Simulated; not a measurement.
# Pb2O: a trial structure relaxed

Where does Pb2O go from the start given, anti-quartz type (P3_121, No. 152)?

Method: DFT PBE, scalar-relativistic, plane waves, PAW.

1 further run of the same task is left out (it didn't finish).

## (1) The starting structure

The structure is trigonal, space group P3_121 (No. 152). Conventional cell: a = 6.495 Å, b = 6.495 Å, c = 7.145 Å, α = 90.00°, β = 90.00°, γ = 120.00°. Around Pb (site symmetry 1) lie 2 O at 2.12 to 2.13 Å. O (site symmetry 2) is surrounded by 4 Pb at 2.12 to 2.13 Å.

Structure file:

```
CELL_PARAMETERS angstrom
6.49505 0.00000 0.00000
-3.24752 5.62488 0.00000
0.00000 0.00000 7.14548
ATOMIC_POSITIONS crystal
Pb 0.41500 0.27200 0.21300
Pb 0.72800 0.14300 0.54633
Pb 0.85700 0.58500 0.87967
Pb 0.27200 0.41500 0.78700
Pb 0.14300 0.72800 0.45367
Pb 0.58500 0.85700 0.12033
O 0.46500 0.00000 0.33333
O 0.00000 0.46500 0.66667
O 0.53500 0.53500 0.00000
```

## (2) A first look at the start

input.yaml

```yaml
crystal:
  lattice:
    - [6.4950476644, 0.0, 0.0]
    - [-3.2475238322, 5.6248762761, 0.0]
    - [0.0, 0.0, 7.1454796084]
  atoms:
    - { symbol: Pb, position: [0.415, 0.272, 0.213] }
    - { symbol: Pb, position: [0.728, 0.143, 0.5463333333] }
    - { symbol: Pb, position: [0.857, 0.585, 0.8796666667] }
    - { symbol: Pb, position: [0.272, 0.415, 0.787] }
    - { symbol: Pb, position: [0.143, 0.728, 0.4536666667] }
    - { symbol: Pb, position: [0.585, 0.857, 0.1203333333] }
    - { symbol: O, position: [0.465, 0.0, 0.3333333333] }
    - { symbol: O, position: [0.0, 0.465, 0.6666666667] }
    - { symbol: O, position: [0.535, 0.535, 0.0] }
basis:
  ecutwfc: 420
kpoints:
  mp_grid: { grid: [3, 3, 4] }
hamiltonian:
  xc: pbe
scf:
  occupations: { method: gaussian, width: 0.1 }
  lower_state_search: "off"
output:
  forces: true
  stress: true
  eigenvalues: true
```

Command:

```
dft run input.yaml --threads 1 --pin off --max-ram 2560MiB --backend cpu --events-out ev --progress --plain --runs-dir out
```

Log (excerpt; [...] marks lines left out):

```text
Warning: RAYON_NUM_THREADS=1 ignored (pool sized by the plan → 1); use --threads N
[...]
Pseudopotentials: kind: paw
Pseudopotential: Pb, paw, valence charge 14, recommended cutoff 420 eV (normal), Pb.paw
Pseudopotential: O, paw, valence charge 6, recommended cutoff 420 eV (normal), O.paw
Functional definition: PBE
[...]
Crystal: 9 atoms, lattice volume = 261.052 Å³
Basis set: ecut = 420 eV, 5051 PW (Γ), exchange–correlation on 90×90×96 points (8 copies of the dense FFT grid, shifted against one another)
Bands: 62, of which v1, the nominal top of the filled ones, is band 51 counted from 1 (50 counted from 0)
Symmetry: 6 space group operations
Space group: P3121 (ITA 152), of the structure as read, at distance tolerance 6.4e-5 Å
[...]
Entropy (-TS):   -0.032630 eV (-3.626 meV/atom)
Fermi energy:    7.498955 eV
[...]
--- Forces (eV/Å), atoms counted from 1 ---
  atom   1  Pb    -2.69625374    -0.01699734     1.56710646
  atom   2  Pb     1.36284700    -2.32652556     1.56710646
  atom   3  Pb     1.33340674     2.34352290     1.56710646
  atom   4  Pb     1.33340674    -2.34352290    -1.56710646
  atom   5  Pb    -2.69625374     0.01699734    -1.56710646
  atom   6  Pb     1.36284700     2.32652556    -1.56710646
  atom   7  O      0.17937611     0.00000000     0.00000000
  atom   8  O     -0.08968806     0.15534427     0.00000000
[...]
--- Stress (GPa, compression-positive) ---
       17.558673      -0.000000      -0.000000
        0.000000      17.558673       0.000000
        0.000000       0.000000      17.724892
  P = ⅓ Tr σ = 17.6141 GPa (176.141 kbar)
--- Band table (eV; the first three rows and the last of 10) ---
[...]
```

Run time: 14 s. Hardware: 1 thread of Arm Neoverse V2, shared host; peak memory 0.46 GiB.

Read-out: pressure 17.6 GPa, largest force 3.12 eV/Å, gap on this mesh none (metal). With stress or forces this large, a rough relaxation on a coarse mesh goes ahead of the careful one.

(Continued in part 2 of 4.)
